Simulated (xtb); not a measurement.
# C4H12Sn (tetramethyltin) at GFN1-xTB

Aim: a structure relaxation of C4H12Sn (tetramethyltin). 

The results are computed with xtb 6.7.1.

4 further runs of the same task are left out: 4 set aside as unsound or not needed.

## (1) The molecule

C4H12Sn: 17 atoms, total charge 0, spin state singlet. As SMILES, `[CH3][Sn]([CH3])([CH3])[CH3]`. All atoms were displaced at random from a relaxed shape. The run starts from this shape.

Bond lengths: C1–Sn2 2.309 Å, Sn2–C3 2.174 Å, Sn2–C4 2.171 Å, Sn2–C5 2.264 Å, C1–H6 0.979 Å, C1–H7 0.991 Å, C1–H8 1.159 Å, C3–H9 1.062 Å, C3–H10 1.158 Å, C3–H11 1.121 Å, C4–H12 1.110 Å, C4–H13 1.071 Å, C4–H14 1.131 Å, C5–H15 1.033 Å, C5–H16 1.120 Å, C5–H17 0.993 Å. Some angles: C1–Sn2–C3 104.7°, C1–Sn2–C4 109.6°, C1–Sn2–C5 106.7°, C3–Sn2–C4 110.5°, C3–Sn2–C5 112.2°, C4–Sn2–C5 112.7°, Sn2–C1–H6 112.0°, Sn2–C1–H7 106.2°, Sn2–C1–H8 103.9°, Sn2–C3–H9 106.5°.

## (2) A geometry optimisation at GFN1-xTB

mol.xyz

```xyz
17
C4H12Sn
C     -0.38933     0.92177    -1.98510
Sn     0.00137    -0.05341     0.07067
C      2.12134     0.26063     0.43627
C     -0.44655    -2.17516    -0.03348
C     -1.29643     1.04294     1.56715
H     -0.31702     1.89706    -1.94846
H      0.12602     0.39122    -2.64482
H     -1.49993     0.67440    -2.20378
H      2.31578    -0.10275     1.41527
H      2.46704     1.36493     0.46761
H      2.76088    -0.22235    -0.34735
H     -0.14337    -2.51559     0.97827
H      0.10718    -2.59964    -0.84652
H     -1.55716    -2.30644    -0.20157
H     -2.26085     0.76395     1.32247
H     -1.00184     0.57585     2.54201
H     -1.05163     2.00034     1.47108
```

Command:

```console
$ xtb -o extreme --gfn 1 --parallel 1 -- mol.xyz | tee run.log
```

Output:

```text
* xtb version 6.7.1
   ID    Z sym.   atoms
    1    6 C      1, 3-5
    2   50 Sn     2
    3    1 H      6-17

           -------------------------------------------------
          |                Calculation Setup                |
           -------------------------------------------------

          program call               : xtb -o extreme --gfn 1 --parallel 1 -- mol.xyz
          coordinate file            : mol.xyz
          omp threads                :                     1

           -------------------------------------------------
          |                 G F N 1 - x T B                 |
           -------------------------------------------------

      * Hamiltonian:
        H0-scaling (s, p, d)           1.850000    2.250000    2.000000
        zeta-weighting                 0.000000
      * Dispersion:
        s8                             2.400000
        a1                             0.630000
        a2                             5.000000
        s9                             0.000000
      * Repulsion:
        kExp                           1.500000
        rExp                           1.000000
      * Coulomb:
        alpha                          2.000000
        third order                    atomic
        anisotropic                    false
      * Halogen bond correction:
        rad-scale                      1.300000
        damping                        0.440000

          ...................................................
          :                      SETUP                      :
          :.................................................:
          :  # basis functions                  50          :
          :  # atomic orbitals                  49          :
          :  # shells                           35          :
          :  # electrons                        32          :
          :  # halogen bonds                     0          :
          :  max. iterations                   250          :
          :  Hamiltonian                  GFN1-xTB          :
          :  restarted?                      false          :
          :  GBSA solvation                  false          :
          :  PC potential                    false          :
          :  electronic temp.          300.0000000     K    :
          :  accuracy                    1.0000000          :
          :  -> integral cutoff          0.2500000E+02      :
          :  -> integral neglect         0.1000000E-07      :
          :  -> SCF convergence          0.1000000E-05 Eh   :
          :  -> wf. convergence          0.2000000E-04 e    :
          :  Broyden damping             0.4000000          :
          :  net charge                          0          :
          :  unpaired electrons                  0          :
          ...................................................

 iter      E             dE          RMSdq      gap      omega  full diag
   1    -17.5810423 -0.175810E+02  0.721E+00    4.70       0.0  T
   2    -17.5902163 -0.917406E-02  0.439E+00    4.51       1.0  T
   3    -17.5910289 -0.812557E-03  0.420E-01    4.49       1.0  T
[... 5 lines of this table left out ...]
   9    -17.5915181 -0.194369E-10  0.577E-05    4.50     420.0  T

   *** convergence criteria satisfied after 9 iterations ***

         #    Occupation            Energy/Eh            Energy/eV
      -------------------------------------------------------------
         1        2.0000           -0.9479268             -25.7944
       ...           ...                  ...                  ...
        10        2.0000           -0.5152928             -14.0218
        11        2.0000           -0.5115458             -13.9199
        12        2.0000           -0.5034675             -13.7000
[... 8 lines of this table left out ...]
        21                         -0.1041399              -2.8338
       ...                                ...                  ...
        49                          0.7121674              19.3791
      -------------------------------------------------------------
                  HL-Gap            0.1654743 Eh            4.5028 eV
             Fermi-level           -0.3344049 Eh           -9.0996 eV

 SCC (total)                   0 d,  0 h,  0 min,  0.011 sec
 SCC setup                      ...        0 min,  0.000 sec (  0.666%)
 Dispersion                     ...        0 min,  0.000 sec (  0.400%)
 classical contributions        ...        0 min,  0.000 sec (  0.158%)
 integral evaluation            ...        0 min,  0.003 sec ( 24.099%)
 iterations                     ...        0 min,  0.002 sec ( 22.371%)
 molecular gradient             ...        0 min,  0.006 sec ( 51.205%)
 printout                       ...        0 min,  0.000 sec (  1.054%)

[... 3 lines left out ...]
         :: total energy             -17.337968638565 Eh    ::
[... 38 lines left out ...]
          :   energy convergence         0.5000000E-07 Eh   :
          :   grad. convergence          0.5000000E-04 Eh/α :
[... 26 lines left out ...]
 * total energy  :   -17.3379686 Eh     change       -0.6821210E-11 Eh
[... 16 lines left out ...]
 * total energy  :   -17.3762206 Eh     change       -0.3825195E-01 Eh
[... 18 lines left out ...]
 * total energy  :   -17.3785598 Eh     change       -0.2339196E-02 Eh
[... 18 lines left out ...]
 * total energy  :   -17.3814505 Eh     change       -0.2890675E-02 Eh
[... 18 lines left out ...]
 * total energy  :   -17.3815379 Eh     change       -0.8744730E-04 Eh
[... 17 lines left out ...]
 * total energy  :   -17.3818742 Eh     change       -0.3362660E-03 Eh
[... 16 lines left out ...]
 * total energy  :   -17.3819084 Eh     change       -0.3422261E-04 Eh
[... 16 lines left out ...]
 * total energy  :   -17.3819334 Eh     change       -0.2505282E-04 Eh
[... 17 lines left out ...]
 * total energy  :   -17.3819276 Eh     change        0.5882810E-05 Eh
[... 16 lines left out ...]
 * total energy  :   -17.3819381 Eh     change       -0.1051496E-04 Eh
[... 16 lines left out ...]
 * total energy  :   -17.3819367 Eh     change        0.1386530E-05 Eh
[... 16 lines left out ...]
 * total energy  :   -17.3819403 Eh     change       -0.3616384E-05 Eh
[... 15 lines left out ...]
 * total energy  :   -17.3819409 Eh     change       -0.5683017E-06 Eh
[... 14 lines left out ...]
 * total energy  :   -17.3819418 Eh     change       -0.9523135E-06 Eh
[... 15 lines left out ...]
 * total energy  :   -17.3819426 Eh     change       -0.7899266E-06 Eh
[... 15 lines left out ...]
 * total energy  :   -17.3819433 Eh     change       -0.7287447E-06 Eh
[... 14 lines left out ...]
 * total energy  :   -17.3819442 Eh     change       -0.8078143E-06 Eh
[... 14 lines left out ...]
 * total energy  :   -17.3819453 Eh     change       -0.1166307E-05 Eh
[... 15 lines left out ...]
 * total energy  :   -17.3819461 Eh     change       -0.8073476E-06 Eh
[... 14 lines left out ...]
 * total energy  :   -17.3819466 Eh     change       -0.4308715E-06 Eh
[... 25 lines left out ...]
 * total energy  :   -17.3819469 Eh     change       -0.3253627E-06 Eh
[... 14 lines left out ...]
 * total energy  :   -17.3819470 Eh     change       -0.1370530E-06 Eh
[... 14 lines left out ...]
 * total energy  :   -17.3819471 Eh     change       -0.1000154E-06 Eh
[... 14 lines left out ...]
 * total energy  :   -17.3819472 Eh     change       -0.3557700E-07 Eh
[... 14 lines left out ...]
 * total energy  :   -17.3819472 Eh     change       -0.4921148E-07 Eh
[... 14 lines left out ...]
 * total energy  :   -17.3819472 Eh     change       -0.2117674E-07 Eh
[... 4 lines left out ...]
   *** GEOMETRY OPTIMIZATION CONVERGED AFTER 26 ITERATIONS ***
[... 2 lines left out ...]
 total energy gain   :        -0.0439786 Eh      -27.5970 kcal/mol
[... 15 lines left out ...]
 final structure:
[... 36 lines left out ...]
          |                Final Singlepoint                |
[... 19 lines left out ...]
          :  -> SCF convergence          0.1000000E-05 Eh   :
          :  -> wf. convergence          0.2000000E-04 e    :
[... 10 lines left out ...]
   *** convergence criteria satisfied after 3 iterations ***
[... 16 lines left out ...]
 SCC (total)                   0 d,  0 h,  0 min,  0.009 sec
 SCC setup                      ...        0 min,  0.000 sec (  0.651%)
 Dispersion                     ...        0 min,  0.000 sec (  0.405%)
 classical contributions        ...        0 min,  0.000 sec (  0.138%)
 integral evaluation            ...        0 min,  0.003 sec ( 29.051%)
 iterations                     ...        0 min,  0.001 sec (  7.989%)
 molecular gradient             ...        0 min,  0.006 sec ( 60.888%)
 printout                       ...        0 min,  0.000 sec (  0.809%)

         :::::::::::::::::::::::::::::::::::::::::::::::::::::
         ::                     SUMMARY                     ::
         :::::::::::::::::::::::::::::::::::::::::::::::::::::
         :: total energy             -17.381947230097 Eh    ::
         :: gradient norm              0.000034395402 Eh/a0 ::
         :: HOMO-LUMO gap              5.386652619127 eV    ::
         ::.................................................::
         :: SCC energy               -17.599513758307 Eh    ::
         :: -> electrostatic           0.003386122401 Eh    ::
         :: repulsion energy           0.223434703491 Eh    ::
         :: dispersion energy         -0.005868175281 Eh    ::
         :: halogen bond corr.         0.000000000000 Eh    ::
         :: add. restraining           0.000000000000 Eh    ::
         :: total charge              -0.000000000000 e     ::
         :::::::::::::::::::::::::::::::::::::::::::::::::::::

           -------------------------------------------------
          |                Property Printout                |
           -------------------------------------------------

    * Orbital Energies and Occupations

         #    Occupation            Energy/Eh            Energy/eV
      -------------------------------------------------------------
         1        2.0000           -0.9467150             -25.7614
       ...           ...                  ...                  ...
         4        2.0000           -0.6171728             -16.7941
         5        2.0000           -0.6026186             -16.3981
         6        2.0000           -0.5160389             -14.0421
[... 20 lines of this table left out ...]
        27                         -0.0476036              -1.2954
       ...                                ...                  ...
        49                          0.6533331              17.7781
      -------------------------------------------------------------
                  HL-Gap            0.1979558 Eh            5.3867 eV
             Fermi-level           -0.3338119 Eh           -9.0835 eV

  Mulliken/CM5 charges         n(s)   n(p)   n(d)
     1C    -0.16521 -0.31564   1.027  3.138  0.000
     2Sn    0.23845  0.21673   1.923  1.795  0.044
     3C    -0.16521 -0.31564   1.027  3.138  0.000
[... 13 lines of this table left out ...]
    17H     0.03520  0.08716   0.965  0.000  0.000

Wiberg/Mayer (AO) data.
largest (>0.10) Wiberg bond orders for each atom

 ---------------------------------------------------------------------------
     #   Z sym  total        # sym  WBO       # sym  WBO       # sym  WBO
 ---------------------------------------------------------------------------
     1   6 C    3.990 --     7 H    0.990     8 H    0.990     6 H    0.990
                             2 Sn   0.673     4 C    0.111     5 C    0.111
                             3 C    0.111
     2  50 Sn   2.712 --     5 C    0.674     3 C    0.673     1 C    0.673
                             4 C    0.673
     3   6 C    3.990 --    11 H    0.990     9 H    0.990    10 H    0.990
                             2 Sn   0.673     4 C    0.111     5 C    0.111
                             1 C    0.111
     4   6 C    3.990 --    14 H    0.990    12 H    0.990    13 H    0.990
                             2 Sn   0.673     1 C    0.111     3 C    0.111
                             5 C    0.111
     5   6 C    3.990 --    15 H    0.990    16 H    0.990    17 H    0.990
                             2 Sn   0.674     3 C    0.111     1 C    0.111
                             4 C    0.111
     6   1 H    0.999 --     1 C    0.990
     7   1 H    0.999 --     1 C    0.990
     8   1 H    0.999 --     1 C    0.990
[... 8 lines of this table left out ...]
    17   1 H    0.999 --     5 C    0.990
 ---------------------------------------------------------------------------

Topologies differ in total number of bonds
Writing topology from bond orders to xtbtopo.mol

 dipole moment from electron density (au)
     X       Y       Z
   0.0001  -0.0000  -0.0000  total (Debye):    0.000

           -------------------------------------------------
          |                Geometry Summary                 |
           -------------------------------------------------

      molecular mass/u    :      178.8483452
   center of mass at/Å    :       -0.0037962      -0.0049925       0.0034212
  moments of inertia/u·Å² :        0.2150879E+03   0.2151051E+03   0.2151316E+03
rotational constants/cm⁻¹ :        0.7837555E-01   0.7836928E-01   0.7835964E-01

 * 12 selected distances

     #   Z          #   Z                                           value/Å
     1   6 C        6   1 H                                       1.0847405 (max)
     1   6 C        7   1 H                                       1.0847332
     1   6 C        8   1 H                                       1.0847405
     3   6 C        9   1 H                                       1.0847397
     3   6 C       10   1 H                                       1.0847337
     3   6 C       11   1 H                                       1.0847377
     4   6 C       12   1 H                                       1.0847290
     4   6 C       13   1 H                                       1.0847353
     4   6 C       14   1 H                                       1.0847318
     5   6 C       15   1 H                                       1.0847328
     5   6 C       16   1 H                                       1.0847250 (min)
     5   6 C       17   1 H                                       1.0847252

 * 1 distinct bonds (by element types)

   Z      Z             #   av. dist./Å        max./Å        min./Å
   1 H    6 C          12     1.0847337     1.0847405     1.0847250

optimized geometry written to: xtbopt.xyz

           -------------------------------------------------
          | TOTAL ENERGY              -17.381947230097 Eh   |
          | GRADIENT NORM               0.000034395402 Eh/α |
          | HOMO-LUMO GAP               5.386652619127 eV   |
           -------------------------------------------------

------------------------------------------------------------------------
------------------------------------------------------------------------
 total:
 * wall-time:     0 d,  0 h,  0 min,  0.280 sec
 *  cpu-time:     0 d,  0 h,  0 min,  0.280 sec
 * ratio c/w:     1.000 speedup
 SCF:
 * wall-time:     0 d,  0 h,  0 min,  0.011 sec
 *  cpu-time:     0 d,  0 h,  0 min,  0.011 sec
 * ratio c/w:     1.000 speedup
 ANC optimizer:
 * wall-time:     0 d,  0 h,  0 min,  0.263 sec
 *  cpu-time:     0 d,  0 h,  0 min,  0.263 sec
 * ratio c/w:     1.000 speedup
```

Standard error:

```text
normal termination of xtb
```

Wall time 0.3 s (1 thread of Intel Xeon 6975P-C (Granite Rapids), shared host).

Steps, from the record of the run:

```tsv
step	energy from the first frame kept (eV)
0	0.0000
2	-1.1045
4	-1.1856
6	-1.1957
8	-1.1962
10	-1.1964
12	-1.1965
14	-1.1966
16	-1.1966
18	-1.1967
20	-1.1967
22	-1.1967
24	-1.1967
25	-1.1967
```

After the run. Bond lengths: C1–Sn2 2.190 Å, Sn2–C3 2.190 Å, Sn2–C4 2.190 Å, Sn2–C5 2.190 Å, C1–H6 1.085 Å, C1–H7 1.085 Å, C1–H8 1.085 Å, C3–H9 1.085 Å, C3–H10 1.085 Å, C3–H11 1.085 Å, C4–H12 1.085 Å, C4–H13 1.085 Å, C4–H14 1.085 Å, C5–H15 1.085 Å, C5–H16 1.085 Å, C5–H17 1.085 Å. Some angles: C1–Sn2–C3 109.5°, C1–Sn2–C4 109.5°, C1–Sn2–C5 109.5°, C3–Sn2–C4 109.5°, C3–Sn2–C5 109.5°, C4–Sn2–C5 109.5°, Sn2–C1–H6 110.4°, Sn2–C1–H7 110.4°, Sn2–C1–H8 110.4°, Sn2–C3–H9 110.4°.

## (3) What came out

Level: GFN1-xTB.

```
               quantity          value
total energy at the end   -17.38195 Eh
          dipole moment         0.00 D
            HOMO energy      -11.78 eV
            LUMO energy       -6.39 eV
          HOMO–LUMO gap        5.39 eV
      dispersion energy  -15.41 kJ/mol
```

**Reading.** At the final geometry: Bond lengths: C1–Sn2 2.190 Å, Sn2–C3 2.190 Å, Sn2–C4 2.190 Å, Sn2–C5 2.190 Å, C1–H6 1.085 Å, C1–H7 1.085 Å, C1–H8 1.085 Å, C3–H9 1.085 Å, C3–H10 1.085 Å, C3–H11 1.085 Å, C4–H12 1.085 Å, C4–H13 1.085 Å, C4–H14 1.085 Å, C5–H15 1.085 Å, C5–H16 1.085 Å, C5–H17 1.085 Å. Some angles: C1–Sn2–C3 109.5°, C1–Sn2–C4 109.5°, C1–Sn2–C5 109.5°, C3–Sn2–C4 109.5°, C3–Sn2–C5 109.5°, C4–Sn2–C5 109.5°, Sn2–C1–H6 110.4°, Sn2–C1–H7 110.4°, Sn2–C1–H8 110.4°, Sn2–C3–H9 110.4°. The optimisation took 26 steps and changed the energy by -1.197 eV.
